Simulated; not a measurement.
# InCo: what a guessed cell relaxes into, part 2 of 2

The task: take a trial cell of InCo to zero force and stress.

DFT PBE, scalar-relativistic, plane waves, PAW. The steps go on from the part before.

### Step 4. Relaxation on the finer mesh

The end of the coarse run is made exact in the group found at a tolerance of 0.06 Å and reduced to its primitive cell.

File input.yaml:

```yaml
crystal:
  lattice:
    - [0.0, 2.6018848286, 2.6018848286]
    - [2.6018848286, 0.0, 2.6018848286]
    - [2.6018848286, 2.6018848286, 0.0]
  atoms:
    - { symbol: In, position: [0.0, 0.0, 0.0] }
    - { symbol: Co, position: [0.5, 0.5, 0.5], spin: 0.59 }
basis:
  ecutwfc: 420
kpoints:
  mp_grid: { grid: [18, 18, 18] }
hamiltonian:
  xc: pbe
scf:
  occupations: { method: gaussian, width: 0.1 }
output:
  forces: true
  stress: true
  eigenvalues: true
  populations: true
  write_density: true
  write_potential: true
  elf: true
  volumetric_format: npy
magnetization:
  spin_polarized: true
relax:
  adjacent_minimum: "off"
  f_tol: 0.01
  max_steps: 80
  cell: { stress_tol: 0.05 }
```

On the command line:

```sh
$ dft run input.yaml --threads 1 --pin off --max-ram 2560MiB --backend cpu --events-out ev --progress --plain --runs-dir out
```

What it wrote (excerpt; [...] marks lines left out):

```text
Warning: RAYON_NUM_THREADS=1 ignored (pool sized by the plan → 1); use --threads N
[...]
Pseudopotentials: kind: paw
Pseudopotential: In, paw, valence charge 13, recommended cutoff 420 eV (normal), In.paw
Pseudopotential: Co, paw, valence charge 17, recommended cutoff 420 eV (normal), Co.paw
Functional definition: PBE
[...]
Crystal: 2 atoms, lattice volume = 35.229 Å³
Basis set: ecut = 420 eV, 701 PW (Γ), exchange–correlation on 50×50×50 points (8 copies of the dense FFT grid, shifted against one another)
Bands: 20, of which v1, the nominal top of the filled ones, is band 15 counted from 1 (14 counted from 0)
Symmetry: 48 space group operations
Space group: Fm-3m (ITA 225), of the structure as read, at distance tolerance 3.3e-5 Å
Magnetic group: BNS 225.116 (UNI 1618), of the structure as read, at distance tolerance 3.3e-5 Å
k-points: 195 of 5832
[...]
Starting moments: Σ|m| = 0.59 μB on 1 of 2 sites
[...]
  k-point 0 ↑: bands = ["-81.5184", "-44.8603", "-44.8603", "-44.8603", "-1.2938", "-1.2938", "-1.2188", "-1.2188", "-1.2188", "3.6298", "11.6685", "11.6685", "11.6685", "12.0612", "12.0612", "19.2381", "19.2381", "19.2381", "22.7071", "24.9131"]
[...]
--- Relaxed structure (2 steps of the walk, 2 accepted, 1 SCFs on fresh bases) ---
  F+E_penalty+E_count = -10722.82179922 eV   max|allowed force component| = 8.954e-29 eV/Å   (the final SCF, on the basis selected at the relaxed cell)
  cell:  # Å, volume = 35.4601 Å³
    - [-3.3119918213821335e-34, 2.6075752295333325, 2.6075752295333325]
    - [2.6075752295333325, 1.5286116098686767e-34, 2.6075752295333325]
    - [2.6075752295333325, 2.6075752295333325, 4.8406034312508105e-34]
  atoms:
    - { symbol: In, position: [-1.048624721800872e-34, 1.110308528965629e-34, 1.110308528965629e-34] }
    - { symbol: Co, position: [0.5, 0.5, 0.5] }
--- Löwdin populations: 2 sites ---
  site symbol       q [e]    m [muB]
     0     In     13.3449    -0.0638
     1     Co     16.5519     0.7338
  spilling = 0.003441 (of n_electrons = 30.000000)
```

It took 2.1 min on 1 thread of Intel Xeon at 2.50GHz (Skylake/Cascade Lake), shared host; peak memory 0.55 GiB.

Relaxation path:

| step | energy from step 1 (eV/cell) | largest force component (eV/Å) | pressure (GPa) | volume (Å³) |
| --- | --- | --- | --- | --- |
| 1 | 0.0000 | 0.0000 | 0.60 | 35.23 |
| 2 | -0.0003 | 0.0000 | 0.02 | 35.46 |
| 3 | -0.0004 | 0.0000 | 0.02 | 35.46 |

Step 1 is the start. Step 3 repeats the geometry before it on a plane-wave basis chosen anew for that cell, so its energy need not be comparable with the rows above.

Lengths and angles in the start's conventional setting:

|  | before | after | change |
| --- | --- | --- | --- |
| a (Å) | 5.204 | 5.215 | +0.2 % |
| b (Å) | 5.204 | 5.215 | +0.2 % |
| c (Å) | 5.204 | 5.215 | +0.2 % |
| volume (Å³/atom) | 17.61 | 17.73 | +0.7 % |
| shortest distance (Å) | 2.602 | 2.608 | +0.2 % |
| space group (0.01 Å) | Fm-3m | Fm-3m | same |

The run keeps the 48 symmetry operations of the start, so it could not have lowered the symmetry.

Per atom:

```
atom  moment in the atom's sphere (μB)  Löwdin electrons
 In1                             -0.02             13.34
 Co2                              0.71             16.55
```

The maps below are laid out on this run's own conventional cell (a, b, c = 5.215, 5.215, 5.215 Å).

Density in a lattice plane of the grid's cell (edges 5.22 and 5.22 Å, at 0.000 of the third edge), which holds In and Co.

Ten even steps from '0' (0.13 e/Å³) to '9' (47.56 e/Å³):
```
210000000014641000000001
000000000001110000000000
000000000000000000000000
000000000000000000000000
000000000000000000000000
000000000000000000000000
000000000000000000000000
110000000000000000000001
641000000001210000000014
972000000012221000000027
641000000001210000000014
110000000000000000000001
000000000000000000000000
000000000000000000000000
000000000000000000000000
000000000000000000000000
000000000000000000000000
000000000001110000000000
210000000014641000000001
221000000027972000000012
```
Columns run along the first of these edges and rows up along the second, over one cell in 24 and 20 even steps from the bottom left corner. Atoms in the plane (fractional): In at (0.00, 0.00), In at (0.50, 0.50), Co at (0.00, 0.50), Co at (0.50, 0.00).

ELF in the same plane.

Values, 12 rows by 12 columns:
```
0.04 0.15 0.26 0.27 0.17 0.41 0.74 0.41 0.17 0.27 0.26 0.15
0.26 0.26 0.25 0.28 0.20 0.17 0.20 0.17 0.20 0.28 0.25 0.26
0.26 0.27 0.28 0.28 0.28 0.27 0.26 0.27 0.28 0.28 0.28 0.27
0.20 0.17 0.20 0.28 0.25 0.26 0.26 0.26 0.25 0.28 0.20 0.17
0.74 0.41 0.17 0.27 0.26 0.15 0.04 0.15 0.26 0.27 0.17 0.41
0.98 0.74 0.20 0.26 0.26 0.04 0.00 0.04 0.26 0.26 0.20 0.74
0.74 0.41 0.17 0.27 0.26 0.15 0.04 0.15 0.26 0.27 0.17 0.41
0.20 0.17 0.20 0.28 0.25 0.26 0.26 0.26 0.25 0.28 0.20 0.17
0.26 0.27 0.28 0.28 0.28 0.27 0.26 0.27 0.28 0.28 0.28 0.27
0.26 0.26 0.25 0.28 0.20 0.17 0.20 0.17 0.20 0.28 0.25 0.26
0.04 0.15 0.26 0.27 0.17 0.41 0.74 0.41 0.17 0.27 0.26 0.15
0.00 0.04 0.26 0.26 0.20 0.74 0.98 0.74 0.20 0.26 0.26 0.04
```
Columns run along the first of these edges and rows up along the second, over one cell in 12 and 12 even steps from the bottom left corner. Atoms in the plane (fractional): In at (0.00, 0.00), In at (0.50, 0.50), Co at (0.00, 0.50), Co at (0.50, 0.00).

Both are smooth fields of the valence electrons: close to the nuclei they are not physical.

Spin density (up less down) in a lattice plane of the grid's cell (edges 5.22 and 5.22 Å, at 0.000 of the third edge), which holds In and Co.

Values in e/Å³, 12 rows by 12 columns:
```
0.00 0.00 0.00 0.00 0.02 0.18 0.37 0.18 0.02 0.00 0.00 0.00
0.00 0.00 0.00 0.00 0.01 0.02 0.01 0.02 0.01 0.00 0.00 0.00
0.00 0.00 0.00 0.00 0.00 0.00 0.00 0.00 0.00 0.00 0.00 0.00
0.01 0.02 0.01 0.00 0.00 0.00 0.00 0.00 0.00 0.00 0.01 0.02
0.37 0.18 0.02 0.00 0.00 0.00 0.00 0.00 0.00 0.00 0.02 0.18
2.33 0.37 0.01 0.00 0.00 0.00 0.00 0.00 0.00 0.00 0.01 0.37
0.37 0.18 0.02 0.00 0.00 0.00 0.00 0.00 0.00 0.00 0.02 0.18
0.01 0.02 0.01 0.00 0.00 0.00 0.00 0.00 0.00 0.00 0.01 0.02
0.00 0.00 0.00 0.00 0.00 0.00 0.00 0.00 0.00 0.00 0.00 0.00
0.00 0.00 0.00 0.00 0.01 0.02 0.01 0.02 0.01 0.00 0.00 0.00
0.00 0.00 0.00 0.00 0.02 0.18 0.37 0.18 0.02 0.00 0.00 0.00
0.00 0.00 0.00 0.00 0.01 0.37 2.33 0.37 0.01 0.00 0.00 0.00
```
Columns run along the first of these edges and rows up along the second, over one cell in 12 and 12 even steps from the bottom left corner. Atoms in the plane (fractional): In at (0.00, 0.00), In at (0.50, 0.50), Co at (0.00, 0.50), Co at (0.50, 0.00).

### Step 5. A further run, with the input changed

File input.yaml:

```yaml
crystal:
  lattice:
    - [0.0, 2.6075752295, 2.6075752295]
    - [2.6075752295, 0.0, 2.6075752295]
    - [2.6075752295, 2.6075752295, 0.0]
  atoms:
    - { symbol: In, position: [0.0, 0.0, 0.0] }
    - { symbol: Co, position: [0.5, 0.5, 0.5], spin: 0.59 }
basis:
  ecutwfc: 420
kpoints:
  mp_grid: { grid: [18, 18, 18] }
hamiltonian:
  xc: pbe
  hubbard: { sites: [{ species: Co, l: d, u_eff: -5.0 }] }
scf:
  occupations: { method: gaussian, width: 0.1 }
  max_iter: 75
output:
  forces: true
  eigenvalues: true
  stress: true
magnetization:
  spin_polarized: true
```

On the command line:

```sh
$ dft run input.yaml --threads 1 --pin off --max-ram 2560MiB --backend cpu --events-out ev --progress --plain --runs-dir out
```

What it wrote (excerpt; [...] marks lines left out):

```text
Warning: RAYON_NUM_THREADS=1 ignored (pool sized by the plan → 1); use --threads N
In: projections on atomic orbitals take those of the free atom [Kr] 4d10 5s2 5p1, of charge +0.00 (hamiltonian.pseudopotentials.projection_atoms); the dataset's partial waves leave at most 3.8e-6 of an orbital's norm unspanned inside its sphere
Co: projections on atomic orbitals take those of the free atom [Ne] 3s2 3p6 3d7 4s2, of charge +0.00 (hamiltonian.pseudopotentials.projection_atoms); the dataset's partial waves leave at most 1.4e-6 of an orbital's norm unspanned inside its sphere
[...]
[... 4 set-up lines as earlier in the session ...]
[...]
Crystal: 2 atoms, lattice volume = 35.460 Å³
Basis set: ecut = 420 eV, 701 PW (Γ), exchange–correlation on 50×50×50 points (8 copies of the dense FFT grid, shifted against one another)
[...]
WARN: the starting moments were not kept: the SCF closed with an absolute magnetisation of 8.7e-7 μB, where they sum to 0.59 μB in size (1 site). That is at most 0.1 of that sum. Measured as dr2_m measures the in/out step, that magnetisation stands 1.1e-13 eV from none, at or under the [...]
SCF converged after 22 iterations
Magnetization: 0.0000 μB (15.0000 up, 15.0000 down)
Absolute magnetization: 0.0000 μB (∫|ρ↑−ρ↓|, with the PAW one-centre terms)
Spin contamination: 0.0000 ħ² per cell (⟨S²⟩ above its minimum at these occupations)
Per-site moments (μB) at R_I (Å): [(4.651776779553876e-8, 1.0756247821687501), (3.8672069109828174e-7, 1.0756247821687501)]
Free energy (F): -10726.779972 eV
[...]
E sigma→0 (E₀):  -10726.771743 eV
Entropy (-TS):   -0.016457 eV (-8.229 meV/atom)
Fermi energy:    13.214717 eV
[...]
--- Forces (eV/Å), atoms counted from 1 ---
  atom   1  In    -0.00000000    -0.00000000     0.00000000
  atom   2  Co     0.00000000     0.00000000     0.00000000
[...]
--- Stress (GPa, compression-positive) ---
        1.600777       0.000000      -0.000000
       -0.000000       1.600777      -0.000000
        0.000000       0.000000       1.600777
  P = ⅓ Tr σ = 1.6008 GPa (16.008 kbar)
--- Band table (eV; the first three rows and the last of 390) ---
  k-point 0 ↑: bands = ["-82.2704", "-45.5776", "-45.5776", "-45.5776", "-1.0863", "-1.0863", "-1.0115", "-1.0115", "-1.0115", "3.6306", "12.6801", "12.6801", "12.6801", "12.7505", "12.7505", "19.2264", "19.2264", "19.2264", "22.7228", "24.8363"]
[...]
Occupation matrices written to <dir>
```

Run time: 80 s. Hardware: 1 thread of Intel Xeon at 2.50GHz (Skylake/Cascade Lake), shared host; peak memory 0.59 GiB.

### Step 6. A look at that input

This run ends as converged, with warnings (seeded moment not kept). Its log warns: «the starting moments were not kept: the SCF closed with an absolute magnetisation of 8.7e-7 μB, where they sum to 0.59 μB in size (1 site) ...»

In the input, hamiltonian.hubbard.sites is [{species: Co, l: d, u_eff: -5.0}]. The U is negative: it rewards fractional occupations of the shell, where a positive U penalises them, and shifts its filled levels up and its empty ones down.

The way back: delete hamiltonian.hubbard.sites.

| run | ending | energy change | pressure (GPa) | gap (eV) | abs. moment (μB) | force (eV/Å) | cycles | time |
| --- | --- | --- | --- | --- | --- | --- | --- | --- |
| step 4 | converged | 0 | 0.0 | 0.00 | 0.79 | 0.00 | - | 2.1 min |
| altered | converged | -1.98 eV/atom (Hubbard term changed: no physical gain or loss) | 1.6 | 0.00 | 0.00 | 0.00 | 22 | 80 s |

Changing the Hubbard U moves the energy by -1.98 eV/atom, and the pressure goes from 0.0 to 1.6 GPa and the absolute moment goes from 0.79 to 0.00 μB. The U term adds an energy of its own, so the shift says nothing about which run is better.

### Step 7. Results

The summary covers parts 1 to 2. Changes of volume or cell count from the first structure of part 1.

```
                              quantity                                                                      value
symmetry at the end (tolerance 0.05 Å)                                                space group Fm-3m (No. 225)
                     conventional cell  a = 5.215 Å, b = 5.215 Å, c = 5.215 Å, α = 90.00°, β = 90.00°, γ = 90.00°
                                volume                                                              17.73 Å³/atom
              energy over the elements                                                              +0.59 eV/atom
                       gap on the mesh                                                               none (metal)
                          total moment                                                               0.66 μB/cell
```

What this shows: The space group Fm-3m (No. 225) is kept, and the volume per atom shrinks by 14.5 % from the first guess. With a positive formation energy it can't be a ground state. No finished test with a distortion of lower symmetry is shown, so the end may be a saddle point. Other magnetic orders were not searched.
